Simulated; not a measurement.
# Si57Ge7 defect cell: levels of theory, part 3 of 4

Aim: for Si57Ge7 defect cell, compare levels of theory.

DFT LDA, scalar-relativistic, plane waves, PAW, and further levels as typed in the inputs. Earlier steps stand in the parts before.

## 4. Relaxing cell and atoms: PBEsol

Against the reference cell of the series, the lattice is replaced; atoms are rattled by 0.01 Å.

File input.yaml:

```yaml
crystal:
  lattice:
    - [10.8672, 0.0, 0.0]
    - [0.0, 10.8672, 0.0]
    - [0.0, 0.0, 10.8672]
  atoms:
    - { symbol: Ge, position: [0.7504060176, -0.0003044668, 0.2522367962] }
    - { symbol: Ge, position: [0.8747680248, 0.125100863, 0.8764561995] }
    - { symbol: Ge, position: [0.7491633241, 0.7494555758, 0.0001726325] }
    - { symbol: Ge, position: [0.3746964536, 0.1239024177, 0.8748114726] }
    - { symbol: Ge, position: [0.6246698055, 0.3755553147, 0.3734680612] }
    - { symbol: Ge, position: [0.3743556951, 0.1260595103, 0.3767091164] }
    - { symbol: Ge, position: [0.4986094122, 0.7505933888, 0.7490976444] }
    - { symbol: Si, position: [-0.0007884765, -0.0008023034, -0.0003887919] }
    - { symbol: Si, position: [0.0009169242, 0.2506555702, 0.2500544245] }
    - { symbol: Si, position: [0.2496656812, 3.0264e-06, 0.2499025228] }
    - { symbol: Si, position: [0.2507297679, 0.2494188276, -5.7006e-06] }
    - { symbol: Si, position: [0.1249069976, 0.124951866, 0.1252293301] }
    - { symbol: Si, position: [0.1251818869, 0.376228328, 0.374920057] }
    - { symbol: Si, position: [0.3764369224, 0.374718554, 0.1245603914] }
    - { symbol: Si, position: [9.26993e-05, 0.0003270746, 0.5002480974] }
    - { symbol: Si, position: [0.001188865, 0.2510484237, 0.7504549842] }
    - { symbol: Si, position: [0.2496905033, -9.25853e-05, 0.7513006092] }
    - { symbol: Si, position: [0.2502035981, 0.2487938263, 0.4993654619] }
    - { symbol: Si, position: [0.1244685722, 0.1260602591, 0.6249013877] }
    - { symbol: Si, position: [0.1270797508, 0.3756042214, 0.8751148473] }
    - { symbol: Si, position: [0.3745990652, 0.3758945996, 0.6247784976] }
    - { symbol: Si, position: [-0.0007583586, 0.5005227959, 1.17402e-05] }
    - { symbol: Si, position: [0.001094174, 0.7499322794, 0.2473685145] }
    - { symbol: Si, position: [0.2507263752, 0.4982721024, 0.2514159638] }
    - { symbol: Si, position: [0.2516760203, 0.7496070456, -0.001071759] }
    - { symbol: Si, position: [0.1237144122, 0.625803017, 0.1248140108] }
    - { symbol: Si, position: [0.124449389, 0.8747760051, 0.3769218517] }
    - { symbol: Si, position: [0.3753192352, 0.6256862181, 0.3757149105] }
    - { symbol: Si, position: [0.3759371514, 0.8759766558, 0.1243462286] }
    - { symbol: Si, position: [-0.0001980159, 0.4992999482, 0.4993455874] }
    - { symbol: Si, position: [0.0010504157, 0.7495382844, 0.7499271649] }
    - { symbol: Si, position: [0.249362461, 0.4994539506, 0.7507253367] }
    - { symbol: Si, position: [0.2495901152, 0.7495563529, 0.5004541719] }
    - { symbol: Si, position: [0.1254605486, 0.6257291875, 0.6251571375] }
    - { symbol: Si, position: [0.1233862072, 0.875579999, 0.8754585627] }
    - { symbol: Si, position: [0.3759368905, 0.6242210794, 0.8773196478] }
    - { symbol: Si, position: [0.373865958, 0.8756689426, 0.625042288] }
    - { symbol: Si, position: [0.4995517404, 0.0007510052, -0.0002589721] }
    - { symbol: Si, position: [0.4978507603, 0.2489258701, 0.2504211371] }
    - { symbol: Si, position: [0.7520593765, 0.2486369449, -1.55931e-05] }
    - { symbol: Si, position: [0.6263349653, 0.1255584422, 0.1246543536] }
    - { symbol: Si, position: [0.8736915447, 0.1233609842, 0.3743117769] }
    - { symbol: Si, position: [0.8746609895, 0.372930361, 0.1234414798] }
    - { symbol: Si, position: [0.5002794174, -0.0003763548, 0.4993054047] }
    - { symbol: Si, position: [0.4996250008, 0.2492522225, 0.7508535006] }
    - { symbol: Si, position: [0.7515090861, 0.0019081415, 0.7506531562] }
    - { symbol: Si, position: [0.75068753, 0.2513463408, 0.501599721] }
    - { symbol: Si, position: [0.6263482819, 0.1261155435, 0.6244159926] }
    - { symbol: Si, position: [0.6235279571, 0.3758071562, 0.8749136554] }
    - { symbol: Si, position: [0.8749487715, 0.3741815548, 0.6238028642] }
    - { symbol: Si, position: [0.5012902741, 0.500427986, -0.0009800433] }
    - { symbol: Si, position: [0.5003592651, 0.7502812134, 0.250480206] }
    - { symbol: Si, position: [0.7520550563, 0.4999680671, 0.2488224904] }
    - { symbol: Si, position: [0.6250336265, 0.6244052225, 0.1255047923] }
    - { symbol: Si, position: [0.6251937412, 0.875318851, 0.3744781994] }
    - { symbol: Si, position: [0.8753806673, 0.6245304623, 0.3754759822] }
    - { symbol: Si, position: [0.874723015, 0.8739708421, 0.1254587416] }
    - { symbol: Si, position: [0.4993502523, 0.5013286597, 0.5004076085] }
    - { symbol: Si, position: [0.7504303824, 0.5000932575, 0.7499453843] }
    - { symbol: Si, position: [0.7478037602, 0.7511246416, 0.499251038] }
    - { symbol: Si, position: [0.6258799524, 0.6244124424, 0.624868295] }
    - { symbol: Si, position: [0.6247937005, 0.8740443764, 0.8748419933] }
    - { symbol: Si, position: [0.8754383339, 0.6246188731, 0.8738367902] }
    - { symbol: Si, position: [0.8744725269, 0.875229882, 0.6260556556] }
scf:
  occupations: { method: gaussian, width: 0.1 }
output:
  forces: true
  stress: false
  eigenvalues: true
hamiltonian:
  xc: pbesol
relax:
  f_tol: 0.01
  max_steps: 80
  cell: { stress_tol: 0.05, fix: [shape] }
kpoints:
  mp_grid: { grid: [2, 2, 2], shift: [0.5, 0.5, 0.5] }
```

Started as:

```
$ dft run input.yaml --threads 8 --pin off --max-ram 20480MiB --backend cpu --events-out ev --progress --plain --runs-dir out
```

Standard output:

```text
Warning: RAYON_NUM_THREADS=8 ignored (pool sized by the plan → 8); use --threads N
Engine: dft, x86_64-unknown-linux-gnu
Pseudopotentials: kind: paw
Pseudopotential: Ge, paw, valence charge 14, recommended cutoff 420 eV (normal), Ge.paw
Pseudopotential: Si, paw, valence charge 4, recommended cutoff 420 eV (normal), Si.paw
Functional definition: PBEsol
  exchange = pbesol_x
  correlation = pbesol_c
Crystal: 64 atoms, lattice volume = 1283.373 Å³
Basis set: ecut = 420 eV, 25173 PW (Γ), exchange–correlation on 150×150×150 points (8 copies of the dense FFT grid, shifted against one another)
Bands: 227, of which v1, the nominal top of the filled ones, is band 163 counted from 1 (162 counted from 0)
Symmetry: 1 space group operations
Space group: P1 (ITA 1), of the structure as read, at distance tolerance 1.1e-4 Å
k-points: 4 of 8 (time reversal used)
Non-local potential: Ge, projectors of the file, l = 0: 2, l = 1: 2, l = 2: 3, l = 3: 1
Non-local potential: Si, projectors of the file, l = 0: 2, l = 1: 2, l = 2: 2
PAW form: soft (Blöchl's): semilocal exchange-correlation on the pseudo side does not see the compensation charge
PAW frozen core: Ge, regenerated for the run's functional, and the local potential with it (the file was generated under x = pbe(κ = 0.804, μ = 0.2195149727645171), c = pbe(β = 0.06672455060314922))
PAW frozen core: Si, regenerated for the run's functional, and the local potential with it (the file was generated under x = pbe(κ = 0.804, μ = 0.2195149727645171), c = pbe(β = 0.06672455060314922))
PAW one-centre angular grid: Ge, 590 points (default); XC on 64 Gauss nodes
PAW one-centre angular grid: Si, 110 points (default); XC on 64 Gauss nodes
Initial density: superposition of atomic densities (neutral atoms: chi_scale 0, normalization atom), corrected by the library's trained network
Initial wavefunctions: pseudopotential atomic-orbital guess
Functional: x = pbesol(κ = 0.804, μ = 0.12345679012345678), c = pbesol(β = 0.046)
SCF iter   1: F=—  HF=-65198.840420 eV  |F-HF|=—  |Δ(HF+E_count)|=         —  Δρ=2.71e-3  dr2=1.26e-1  ethr=1.77e-3  ⟨swp⟩=8.8  Hψ=4664  notcnv=0
preconditioner: auto → Resta (q_TF=auto, 2.171 Å⁻¹)  ε∞=5.4  [insulator: Δε(μ)=1.006 eV  Ē_g=7.891 eV  σ=0.100 eV  W_gap=1.00  n_scr=250 (ndim 8)  ℏωp=16.6 eV  f_vac=0.000  D(μ)=0.00/eV (n_scr^D=0)  ε∞_Penn≈5.4]
SCF iter   2: F=—  HF=-65198.819906 eV  |F-HF|=—  |Δ(HF+E_count)|=   2.05e-2  Δρ=1.56e-3  dr2=3.62e-2  ethr=3.88e-5  ⟨swp⟩=1.0  Hψ=1048  notcnv=0
SCF iter   3: F=—  HF=-65198.816415 eV  |F-HF|=—  |Δ(HF+E_count)|=   3.49e-3  Δρ=5.10e-4  dr2=4.10e-3  ethr=1.11e-5  ⟨swp⟩=2.5  Hψ=1278  notcnv=0
SCF iter   4: F=—  HF=-65198.814199 eV  |F-HF|=—  |Δ(HF+E_count)|=   2.22e-3  Δρ=1.65e-4  dr2=4.50e-4  ethr=1.26e-6  ⟨swp⟩=2.0  Hψ=1328  notcnv=0
SCF iter   5: F=—  HF=-65198.814401 eV  |F-HF|=—  |Δ(HF+E_count)|=   2.02e-4  Δρ=6.28e-5  dr2=4.71e-5  ethr=1.38e-7  ⟨swp⟩=2.0  Hψ=1324  notcnv=0
SCF iter   6: F=—  HF=-65198.813595 eV  |F-HF|=—  |Δ(HF+E_count)|=   8.05e-4  Δρ=8.77e-6  dr2=6.87e-7  ethr=1.44e-8  ⟨swp⟩=2.0  Hψ=1160  notcnv=0
SCF iter   7: F=—  HF=-65198.813596 eV  |F-HF|=—  |Δ(HF+E_count)|=   1.19e-6  Δρ=2.53e-6  dr2=8.16e-8  ethr=3.07e-11  ⟨swp⟩=11.2  Hψ=4891  notcnv=0
SCF iter   8: F=-65198.813596 eV  HF=-65198.813596 eV  |F-HF|=6.24e-9  |Δ(HF+E_count)|=   5.61e-8  Δρ=9.14e-7  dr2=7.36e-9  ethr=2.50e-11  ⟨swp⟩=4.0  Hψ=2880  notcnv=0
SCF 1 converged in 8 iterations: F = -65198.813596 eV  dr2 = 7.36e-9
relax step   1: F+E_penalty+E_count = -65198.81359617 eV  Δ(F+E_penalty+E_count) = +0.000e0 eV  max|allowed force component| = 7.183e-1 eV/Å  Δτ_max = 0.0000 Å  P = +1.190 GPa  Ω = 1283.373 Å³  fix = [alpha, beta, gamma, b/a, c/a]  reactions: b/a +0.000, c/a +0.000 GPa; alpha -0.083, beta +0.038, gamma +0.008 GPa/rad  (8 SCF iters, dr2 threshold 1.00e-7 eV, accepted)
[... 13 lines left out ...]
relax step   2: F+E_penalty+E_count = -65199.17898884 eV  Δ(F+E_penalty+E_count) = -3.654e-1 eV  max|allowed force component| = 1.992e-1 eV/Å  Δτ_max = 0.0540 Å  P = +0.200 GPa  Ω = 1296.325 Å³  energy of the carried Pulay correction = -2.298e-3 eV  fix = [alpha, beta, gamma, b/a, c/a]  reactions: b/a +0.000, c/a -0.001 GPa; alpha -0.021, beta +0.009, gamma +0.002 GPa/rad  (6 SCF iters, dr2 threshold 6.40e-6 eV, accepted)
[... 21 lines left out ...]
relax step   4: F+E_penalty+E_count = -65199.20257732 eV  Δ(F+E_penalty+E_count) = -3.012e-3 eV  max|allowed force component| = 5.580e-3 eV/Å  Δτ_max = 0.0000 Å  P = -0.003 GPa  Ω = 1299.259 Å³  fix = [alpha, beta, gamma, b/a, c/a]  reactions: b/a +0.000, c/a -0.001 GPa; alpha -0.000, beta -0.003, gamma -0.001 GPa/rad  stress off target by 2.57e-3 GPa on what of the cell is left free  SCF on the basis re-selected at this cell (its energy is not comparable with the rows above)  (6 SCF iters)
[... 1 line left out ...]
SCF converged after 6 iterations
Free energy (F): -65199.202577 eV
Harris-Foulkes:  -65199.202577 eV  (|F-HF|=2.18e-10)
Internal energy: -65199.202577 eV  (E = F + TS)
E sigma→0 (E₀):  -65199.202577 eV
Fermi energy:    6.675961 eV
--- Per-component energies (eV) ---
  E_band       = -903.618561
  E_kinetic    = 3076.797277
  E_local      = -23834.915143  (includes V_loc(G=0)·N_el)
  E_nonlocal   = 4428.994508
  E_hartree    = 10444.537964
  E_xc         = -3641.102907
  E_vxc        = -3122.181608  (∫ρ·V_xc dr)
  E_paw        = -42297.220066  (= ΣΔE_a)
  E_vpaw       = -2341.390893  (= ΣTr[D̂ρ^β])
  E_aug_tail   = 0.002318  (compensation charges beyond the density's cutoff)
  E_ewald      = -13384.521039
  E_core_change = 8.224511  (= ΣΔE_core)
  E_smearing   = -0.000000  (= −TS)
  E_closure    = -0.000000  (closes the sum)
  Σ components = -65199.202577   (vs F -65199.202577, Δ=0.00e0)
--- Forces (eV/Å), atoms counted from 1 ---
  atom   1  Ge    -0.00194168     0.00135653    -0.00387575
  atom   2  Ge     0.00054574    -0.00008776    -0.00144162
  atom   3  Ge    -0.00025279    -0.00131286    -0.00134031
  atom   4  Ge     0.00140478    -0.00279970    -0.00026600
  atom   5  Ge    -0.00044391    -0.00064931     0.00153912
  atom   6  Ge     0.00075791    -0.00014249    -0.00166790
  atom   7  Ge     0.00108668    -0.00067590     0.00049194
  atom   8  Si    -0.00325813     0.00237411    -0.00166858
  atom   9  Si     0.00130991     0.00067144    -0.00176538
  atom  10  Si    -0.00007104     0.00093457    -0.00039605
  atom  11  Si     0.00303097    -0.00088329    -0.00052747
  atom  12  Si     0.00061581     0.00191458     0.00001359
  atom  13  Si     0.00001762     0.00072692    -0.00395645
  atom  14  Si     0.00351411    -0.00182966     0.00163983
  atom  15  Si    -0.00146834     0.00002316    -0.00129165
  atom  16  Si    -0.00160610    -0.00304547     0.00023409
  atom  17  Si     0.00416766     0.00133183     0.00244864
  atom  18  Si     0.00102740    -0.00313160     0.00152205
  atom  19  Si    -0.00225325    -0.00011728    -0.00047886
  atom  20  Si     0.00097847    -0.00019853     0.00104495
  atom  21  Si     0.00304551    -0.00213645     0.00127296
  atom  22  Si     0.00135876    -0.00076204     0.00285633
  atom  23  Si     0.00148831     0.00155705    -0.00200717
  atom  24  Si    -0.00120697     0.00012000     0.00165130
  atom  25  Si     0.00289425     0.00215499     0.00175385
  atom  26  Si    -0.00191019     0.00170857    -0.00134847
  atom  27  Si     0.00017623     0.00039016     0.00111186
  atom  28  Si     0.00221857    -0.00152336    -0.00203613
  atom  29  Si     0.00025192     0.00278182    -0.00163514
  atom  30  Si    -0.00009067    -0.00319457    -0.00143297
  atom  31  Si     0.00057572     0.00174589     0.00001154
  atom  32  Si    -0.00089934    -0.00174327    -0.00173901
  atom  33  Si     0.00107630    -0.00132799     0.00337497
  atom  34  Si    -0.00005872     0.00269343     0.00114806
  atom  35  Si    -0.00138520     0.00174213     0.00077648
  atom  36  Si     0.00330046     0.00119313    -0.00032790
  atom  37  Si     0.00157675    -0.00001895    -0.00046473
  atom  38  Si    -0.00016051    -0.00260879    -0.00028413
  atom  39  Si     0.00357371    -0.00289747     0.00119547
  atom  40  Si    -0.00049948    -0.00222524     0.00375743
  atom  41  Si     0.00105346    -0.00034674     0.00143007
  atom  42  Si    -0.00181019    -0.00428005     0.00021619
  atom  43  Si    -0.00214810    -0.00049465    -0.00065829
  atom  44  Si     0.00274044     0.00138447    -0.00103177
  atom  45  Si     0.00069479    -0.00073721     0.00030920
  atom  46  Si    -0.00148082     0.00007488    -0.00178308
  atom  47  Si    -0.00396275     0.00127907    -0.00022259
  atom  48  Si    -0.00056509     0.00121372     0.00056342
  atom  49  Si    -0.00089296    -0.00128036     0.00086713
  atom  50  Si    -0.00326405     0.00187152     0.00056833
  atom  51  Si     0.00296694    -0.00131610    -0.00267039
  atom  52  Si     0.00225038     0.00291354    -0.00285058
  atom  53  Si     0.00117844    -0.00259889    -0.00232238
  atom  54  Si    -0.00146002    -0.00019468     0.00091292
  atom  55  Si    -0.00006012     0.00152516    -0.00080200
  atom  56  Si    -0.00399831    -0.00205502     0.00222636
  atom  57  Si    -0.00558001     0.00100196     0.00218003
  atom  58  Si    -0.00058403    -0.00246710     0.00054169
  atom  59  Si    -0.00328488     0.00042007     0.00080544
  atom  60  Si     0.00070966     0.00216392     0.00151483
  atom  61  Si     0.00028565     0.00181468    -0.00109725
  atom  62  Si    -0.00007881     0.00260974     0.00063169
  atom  63  Si    -0.00461454     0.00274097     0.00113317
  atom  64  Si    -0.00058174     0.00264943     0.00164526
  max |Σ_I F_I| component: 6.39e-7 eV/Å
--- Stress (GPa, compression-positive) ---
       -0.001979       0.001242       0.002750
        0.001242      -0.002471       0.000006
        0.002750       0.000006      -0.003250
  P = ⅓ Tr σ = -0.0026 GPa (-0.026 kbar)
--- Band table (eV) ---
[... 4 lines left out ...]
--- Relaxed structure (3 steps of the walk, 3 accepted, 1 SCFs on fresh bases) ---
  F+E_penalty+E_count = -65199.20257732 eV   max|allowed force component| = 5.580e-3 eV/Å   (the final SCF, on the basis selected at the relaxed cell)
  cell:  # Å, volume = 1299.2590 Å³
    - [10.911854876987324, -9.382845741905238e-146, -5.7867111451972676e-145]
    - [-9.382845741905238e-146, 10.911854876987324, -1.5677698079913792e-145]
    - [-5.7867111451972676e-145, -1.5677698079913792e-145, 10.911854876987324]
  atoms:
    - { symbol: Ge, position: [0.7504003625789758, 0.0005393450362061762, 0.25093895728039345] }
    - { symbol: Ge, position: [0.8753201032618436, 0.12521361680690676, 0.8752348128473966] }
    - { symbol: Ge, position: [0.7510013587112241, 0.7495863211561588, -0.00020394027147710393] }
    - { symbol: Ge, position: [0.3745268746638207, 0.12536038426891893, 0.8746404711302156] }
    - { symbol: Ge, position: [0.6256164399395681, 0.3749719494032326, 0.37495391450017657] }
    - { symbol: Ge, position: [0.3745504040305176, 0.12474522430572842, 0.3747408296599975] }
    - { symbol: Ge, position: [0.4992105312615826, 0.7497711473772709, 0.7500924940705107] }
    - { symbol: Si, position: [0.0028020292034898996, -0.001387779928384994, 0.001158548421073406] }
    - { symbol: Si, position: [0.0002916837181794837, 0.25058591868789554, 0.25042487882586767] }
    - { symbol: Si, position: [0.24835462673318362, -0.0021075654733644722, 0.24841492360080228] }
    - { symbol: Si, position: [0.24788489518062146, 0.2517247609417834, 0.0015713753055543772] }
    - { symbol: Si, position: [0.12485229835395076, 0.12517143512942983, 0.12565462529945343] }
    - { symbol: Si, position: [0.12481546327297754, 0.37582036323693657, 0.37516774491875954] }
    - { symbol: Si, position: [0.37386651081731576, 0.37578790589002703, 0.12474937118188063] }
    - { symbol: Si, position: [0.0005201826916522745, -0.00018396454192279606, 0.5003330087684124] }
    - { symbol: Si, position: [0.0019219914607912587, 0.2517717481542375, 0.7488045786985458] }
    - { symbol: Si, position: [0.24768399052601942, -0.001259424165177056, 0.7481747526435107] }
    - { symbol: Si, position: [0.2485530465951713, 0.251970484097546, 0.5015779014436725] }
    - { symbol: Si, position: [0.12461794208802482, 0.12536070279017617, 0.6247744215235755] }
    - { symbol: Si, position: [0.12503040303995105, 0.37549646269086967, 0.875064636858575] }
    - { symbol: Si, position: [0.37466436775936, 0.376100605916698, 0.6255409984162824] }
    - { symbol: Si, position: [0.0005139564378085325, 0.49976779734160576, -0.00025170221695783806] }
    - { symbol: Si, position: [0.0011626586820171377, 0.7492554038703422, 0.2507060210919568] }
    - { symbol: Si, position: [0.24998642358855086, 0.5002349536353472, 0.2504325525787156] }
    - { symbol: Si, position: [0.24982547661678295, 0.749385121253717, 0.00032528768112842174] }
    - { symbol: Si, position: [0.1251191128475571, 0.6246514739215013, 0.12526090813495552] }
    - { symbol: Si, position: [0.12457639061546658, 0.874653684809561, 0.3749414055797616] }
    - { symbol: Si, position: [0.37406314228977033, 0.6252483270037306, 0.37540489898922375] }
    - { symbol: Si, position: [0.37512469338678717, 0.8738893604606655, 0.12505735713914298] }
    - { symbol: Si, position: [-6.771228023486182e-5, 0.5005636035775206, 0.4997936093293165] }
    - { symbol: Si, position: [0.0002880774942725917, 0.7496510883573152, 0.7494119934202338] }
    - { symbol: Si, position: [0.2496136911180907, 0.5000987223357217, 0.7506007124001849] }
    - { symbol: Si, position: [0.24921532731175863, 0.7500890327291423, 0.4992567800566814] }
    - { symbol: Si, position: [0.1253106771064812, 0.625052241404074, 0.6247707354236574] }
    - { symbol: Si, position: [0.12534059810434078, 0.8738340836639169, 0.8746987958659818] }
    - { symbol: Si, position: [0.3731919486792829, 0.6232130242373112, 0.8769960991769312] }
    - { symbol: Si, position: [0.3726282573771593, 0.875885790136998, 0.6231907330379767] }
    - { symbol: Si, position: [0.5008551432015597, -0.0009580473744746105, 0.0015447218893081508] }
    - { symbol: Si, position: [0.4991724626084637, 0.25055492826212616, 0.24656179279021992] }
    - { symbol: Si, position: [0.7484443719678772, 0.2524973974498759, 0.0010382371091257764] }
    - { symbol: Si, position: [0.6237642504011596, 0.1266801101806488, 0.12340723380882096] }
    - { symbol: Si, position: [0.8775066593938615, 0.12662894495890226, 0.3772006238237061] }
    - { symbol: Si, position: [0.8754630753119322, 0.37560398023337105, 0.12503219605300822] }
    - { symbol: Si, position: [0.5010727293341936, -0.001405876319596491, 0.5016034446725429] }
    - { symbol: Si, position: [0.501879568871614, 0.25190105456155754, 0.7481743809490167] }
    - { symbol: Si, position: [0.7490556133383476, -0.001122326248702987, 0.7483289510518731] }
    - { symbol: Si, position: [0.7523100929270313, 0.2486067611525442, 0.5020966097004129] }
    - { symbol: Si, position: [0.6255950128389892, 0.12470451516105886, 0.6248362463219408] }
    - { symbol: Si, position: [0.6250156018346501, 0.376311600140236, 0.8747117892127673] }
    - { symbol: Si, position: [0.876013192895142, 0.3751991616489722, 0.6249913362011952] }
    - { symbol: Si, position: [0.49931654102009676, 0.4996043588007651, 0.00035307636894750646] }
    - { symbol: Si, position: [0.4991246130499386, 0.7491852653027411, 0.2509057808397868] }
    - { symbol: Si, position: [0.7520839160244872, 0.5019000067954752, 0.24888695644168196] }
    - { symbol: Si, position: [0.6233542689563103, 0.6237534262967689, 0.1264296452730445] }
    - { symbol: Si, position: [0.623715224878819, 0.872593802794622, 0.37694271798072954] }
    - { symbol: Si, position: [0.8758020600755653, 0.625508103679053, 0.3747336392848879] }
    - { symbol: Si, position: [0.8791310938700057, 0.8745705479059137, 0.12581966478688061] }
    - { symbol: Si, position: [0.49834374644782364, 0.5015992343421376, 0.5011485291276012] }
    - { symbol: Si, position: [0.7509227415679682, 0.4992194727778354, 0.7494771267873827] }
    - { symbol: Si, position: [0.7506725902430779, 0.7489356844394879, 0.4998015062513043] }
    - { symbol: Si, position: [0.6268456446735023, 0.6233682364321358, 0.6239922195035722] }
    - { symbol: Si, position: [0.6250888396241246, 0.8776781099999748, 0.8750720227422755] }
    - { symbol: Si, position: [0.8770237021290397, 0.6229242496237607, 0.8728518583189407] }
    - { symbol: Si, position: [0.87498346235031, 0.8743930912831698, 0.6245372096969609] }
```

Wall time 1.7 min (8 threads of Intel Xeon Platinum 8259CL at 2.50GHz (Skylake/Cascade Lake), shared host); peak memory 5.2 GiB.

The steps of the relaxation:

```
step  E - E(step 1) (eV/cell)  largest force component (eV/Å)  pressure (GPa)  volume (Å³)
   1                   0.0000                          0.7183            1.19      1283.37
   2                  -0.3654                          0.1992            0.20      1296.33
   3                  -0.3860                          0.0056           -0.01      1299.26
   4                  -0.3890                          0.0056            0.00      1299.26
```

Step 1 is the start. Step 4 repeats the geometry before it on a plane-wave basis chosen anew for that cell, so its energy need not be comparable with the rows above.

|  | before | after | change |
| --- | --- | --- | --- |
| a (Å) | 10.867 | 10.912 | +0.4 % |
| b (Å) | 10.867 | 10.912 | +0.4 % |
| c (Å) | 10.867 | 10.912 | +0.4 % |
| volume (Å³/atom) | 20.05 | 20.30 | +1.2 % |
| shortest distance (Å) | 2.315 | 2.341 | +1.1 % |
| space group (0.01 Å) | P1 | P1 | same |

[end of part 3 of 4]
